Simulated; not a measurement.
# GeH: the cost of one run

Computed with an electronic-structure code (DFT PBE+D3(BJ), scalar-relativistic, plane waves, PAW, unless a step's input says otherwise).

## Step 1: The system as given

Symmetry: P-3m1, No. 164, trigonal system. The conventional cell has a = 3.919 Å, b = 3.919 Å, c = 32.000 Å, α = 90.00°, β = 90.00°, γ = 120.00°. H (site symmetry 3m) has 1 Ge at 1.51 Å as nearest neighbours.

Coordinates:

```cif
data_structure
_symmetry_space_group_name_H-M 'P-3m1'
_symmetry_Int_Tables_number 164
_cell_length_a 3.9192
_cell_length_b 3.9192
_cell_length_c 32.0000
_cell_angle_alpha 90.000
_cell_angle_beta 90.000
_cell_angle_gamma 120.000
_cell_volume 425.67
loop_
_atom_site_label
_atom_site_type_symbol
_atom_site_symmetry_multiplicity
_atom_site_Wyckoff_symbol
_atom_site_fract_x
_atom_site_fract_y
_atom_site_fract_z
_atom_site_occupancy
Ge1 Ge 2 d 0.33333 0.66667 0.51250 1
H1 H 2 d 0.33333 0.66667 0.55969 1
```

## Step 2: Probe: one point at the start

Along c the cell is not periodic, so the sheet has no images above or below.

input.yaml reads:

```yaml
crystal:
  lattice:
    - [3.9192, 0.0, 0.0]
    - [-1.9596, 3.3941267625, 0.0]
    - [0.0, 0.0, 32.0]
  atoms:
    - { symbol: Ge, position: [0.3333333333, 0.6666666667, 0.5125] }
    - { symbol: Ge, position: [0.6666666667, 0.3333333333, 0.4875] }
    - { symbol: H, position: [0.3333333333, 0.6666666667, 0.5596875] }
    - { symbol: H, position: [0.6666666667, 0.3333333333, 0.4403125] }
  periodic: [true, true, false]
basis:
  ecutwfc: 420
kpoints:
  mp_grid: { grid: [6, 6, 1] }
hamiltonian:
  xc: pbe
  dispersion: d3bj
scf:
  occupations: { method: gaussian, width: 0.1 }
output:
  forces: true
  stress: true
  eigenvalues: true
```

Q: Estimate wall time and peak memory on 1 thread of an Arm CPU, shared host.

About 3.7 s, with a peak of 0.49 GiB.
